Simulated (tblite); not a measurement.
**GFN1-xTB run of C2H3BClP (SMILES C#CB(P)Cl)**

Aim: the vertical ionisation energy of C2H3BClP at GFN1-xTB, from 2 runs. 

The calculation is run with tblite 0.8.0.

## Step 1: The structure to begin with

The species is C2H3BClP (8 atoms), meant as a singlet with charge 0. SMILES: `C#CB(P)Cl`. The shape is that of a GFN2-xTB optimisation. This is one conformer, not always the lowest.

Bond lengths: C1–C2 1.206 Å, C2–B3 1.505 Å, B3–P4 1.905 Å, B3–Cl5 1.715 Å, C1–H6 1.052 Å, P4–H7 1.383 Å, P4–H8 1.383 Å. Angles: C1–C2–B3 177.9°, C2–B3–P4 120.8°, C2–B3–Cl5 119.7°, P4–B3–Cl5 119.2°, C2–C1–H6 179.1°, B3–P4–H7 98.0°, B3–P4–H8 98.0°, H7–P4–H8 95.3°.

## Step 2: Energy and forces at GFN1-xTB

Contents of geom.xyz:

```xyz
8

C     -0.655610     1.610600     1.452730
C     -0.110990     0.963420     0.593110
B      0.526510     0.121510    -0.479000
P      0.501950    -1.780340    -0.369300
Cl     1.415930     0.876910    -1.735980
H     -1.118960     2.187100     2.200530
H      0.251020    -2.046920    -1.702960
H     -0.809850    -1.932280     0.040880
```

Contents of job.py:

```python
# GFN1-xTB energy and gradient
import json
import numpy as np
from tblite.interface import Calculator
from tblite.interface import symbols_to_numbers

symbols = list(map(str, np.loadtxt("geom.xyz", skiprows=2, usecols=0, dtype=str, ndmin=1)))
numbers = np.array(symbols_to_numbers(symbols))
positions = np.loadtxt("geom.xyz", skiprows=2, usecols=(1, 2, 3), ndmin=2) / 0.52917721

tb = Calculator("GFN1-xTB", numbers, positions, charge=0, uhf=0)
tb.set("verbosity", 0)
tb.set("accuracy", 0.1)
tb.add("spin-polarization", 1.0)
result = tb.singlepoint()

print(f"Energy: {result.get('energy') * 27.211386:.8f} eV")
eps = np.atleast_2d(result.get("orbital-energies")) * 27.211386
occ = np.atleast_2d(result.get("orbital-occupations"))
filled = occ.sum(axis=0) if eps.shape[0] == 1 else occ[0]
homo = np.nonzero(filled > 0.5)[0].max()
print("  MO   occupation   energy/eV")
for i in range(max(0, homo - 4), min(eps.shape[1], homo + 5)):
    print(f"{i + 1:4d} {filled[i]:10.4f} {eps[0, i]:12.4f}")
mu = result.get("dipole") * 2.541746
print(f"dipole: {np.linalg.norm(mu):.4f} D, components " + " ".join(f"{c:.4f}" for c in mu))
q = result.get("charges")
g = result.get("gradient")
print("atom     charge      dE/dx        dE/dy        dE/dz   (Eh/bohr)")
for i, s in enumerate(symbols):
    print(f"{s:<2}{i + 1:<3} {q[i]:9.4f} {g[i, 0]:12.7f} {g[i, 1]:12.7f} {g[i, 2]:12.7f}")
print(f"gradient norm {np.linalg.norm(g):.6f} Eh/bohr")
out = {k: np.asarray(result.get(k)).tolist() for k in ("energy", "gradient", "charges", "dipole", "orbital-energies", "orbital-occupations")}
out.update(symbols=symbols, positions=(positions * 0.529177210903).tolist())
json.dump(out, open("results.json", "w"))
```

The run is started by

```bash
python job.py
```

What it wrote:

```text
Energy: -383.59665504 eV
  MO   occupation   energy/eV
   9     1.0000     -13.3901
  10     1.0000     -12.7078
  11     1.0000     -12.4978
  12     1.0000     -12.4106
  13     1.0000     -11.0978
  14     0.0000      -8.0579
  15     0.0000      -5.8324
  16     0.0000      -4.7904
  17     0.0000      -4.6684
dipole: 1.7272 D, components -1.6372 0.0065 0.5502
atom     charge      dE/dx        dE/dy        dE/dz   (Eh/bohr)
C 1     -0.0360   -0.0012351    0.0013044    0.0016759
C 2     -0.1177   -0.0016688   -0.0017523   -0.0000823
B 3      0.2656    0.0128184    0.0097483   -0.0104547
P 4     -0.0794   -0.0060289    0.0049903   -0.0039178
Cl5     -0.1580   -0.0113481   -0.0099233    0.0147016
H 6      0.0594    0.0029553   -0.0028258   -0.0043143
H 7      0.0342    0.0012633   -0.0009279    0.0022063
H 8      0.0318    0.0032440   -0.0006139    0.0001852
gradient norm 0.030889 Eh/bohr
```

It took 0.29 s on 1 thread of Intel Xeon at 2.50GHz (Skylake/Cascade Lake), shared host.

## Step 3: The doublet cation, same level

Contents of script.py:

```python
# GFN1-xTB energy and gradient with ASE
import json
import numpy as np
from ase import Atom, Atoms
from tblite.ase import TBLite
from ase.units import kcal, mol as mol_
from ase.units import Debye

mol = Atoms([
    Atom("C", (-0.655610, 1.610600, 1.452730)),
    Atom("C", (-0.110990, 0.963420, 0.593110)),
    Atom("B", (0.526510, 0.121510, -0.479000)),
    Atom("P", (0.501950, -1.780340, -0.369300)),
    Atom("Cl", (1.415930, 0.876910, -1.735980)),
    Atom("H", (-1.118960, 2.187100, 2.200530)),
    Atom("H", (0.251020, -2.046920, -1.702960)),
    Atom("H", (-0.809850, -1.932280, 0.040880)),
])
start = mol.get_positions()

mol.calc = TBLite(
    method="GFN1-xTB",
    charge=1,
    multiplicity=2,
    accuracy=0.1,
    spin_polarization=1.0,
    verbosity=0,
)
print(f"Potential energy: {mol.get_potential_energy() / (kcal / mol_):.6f} kcal/mol")
print(f"Dipole: {np.linalg.norm(mol.get_dipole_moment()) / Debye:.4f} D")
print("Charges:", np.round(mol.get_charges(), 4))
print("Forces (eV/angstrom):")
for a, F in zip(mol, mol.get_forces()):
    print(f"{a.symbol:<2} {F[0]:11.6f} {F[1]:11.6f} {F[2]:11.6f}")
json.dump(dict(energy=mol.get_potential_energy(), forces=mol.get_forces().tolist(), dipole=mol.get_dipole_moment().tolist(), charges=mol.get_charges().tolist(),
               symbols=mol.get_chemical_symbols(), start=start.tolist(), final=mol.positions.tolist()), open("results.json", "w"))
```

The run is started by

```bash
python script.py
```

What it wrote:

```text
Potential energy: -8520.518104 kcal/mol
Dipole: 2.1370 D
Charges: [ 0.0903 -0.0845  0.3418  0.0675  0.1954  0.1285  0.1293  0.1317]
Forces (eV/angstrom):
C    -0.144291   -0.006161    0.178367
C     0.148368   -1.069936   -0.511267
B     0.408564    2.092891    0.266254
P    -0.198978   -0.357425   -0.144539
Cl   -0.079845   -0.546399   -0.067181
H    -0.115929    0.324111    0.251464
H     0.046348   -0.228890   -0.048112
H    -0.064238   -0.208191    0.075014
```

Run time: 0.51 s. Hardware: 1 thread of Intel Xeon at 2.50GHz (Skylake/Cascade Lake), shared host.

## Step 4: Summary of results

At GFN1-xTB:

```
                                          quantity         value
                    singlet C2H3BClP: total energy  -14.09692 Eh
                   singlet C2H3BClP: dipole moment        1.73 D
                     singlet C2H3BClP: HOMO energy     -11.10 eV
                     singlet C2H3BClP: LUMO energy      -8.06 eV
                   singlet C2H3BClP: HOMO–LUMO gap       3.04 eV
        singlet C2H3BClP: largest force on an atom    1.083 eV/Å
                      doublet cation: total energy  -13.57831 Eh
          doublet cation: largest force on an atom    2.149 eV/Å
vertical ionisation energy (to the doublet cation)     14.112 eV
```

**Reading.** Removing an electron at fixed nuclei costs 14.11 eV (1362 kJ/mol). The largest force (singlet C2H3BClP) is 1.08 eV/Å: the shape isn't a stationary point for this species at this level. xTB total energies overstate such differences by several eV unless an empirical shift is taken off; none is applied here.
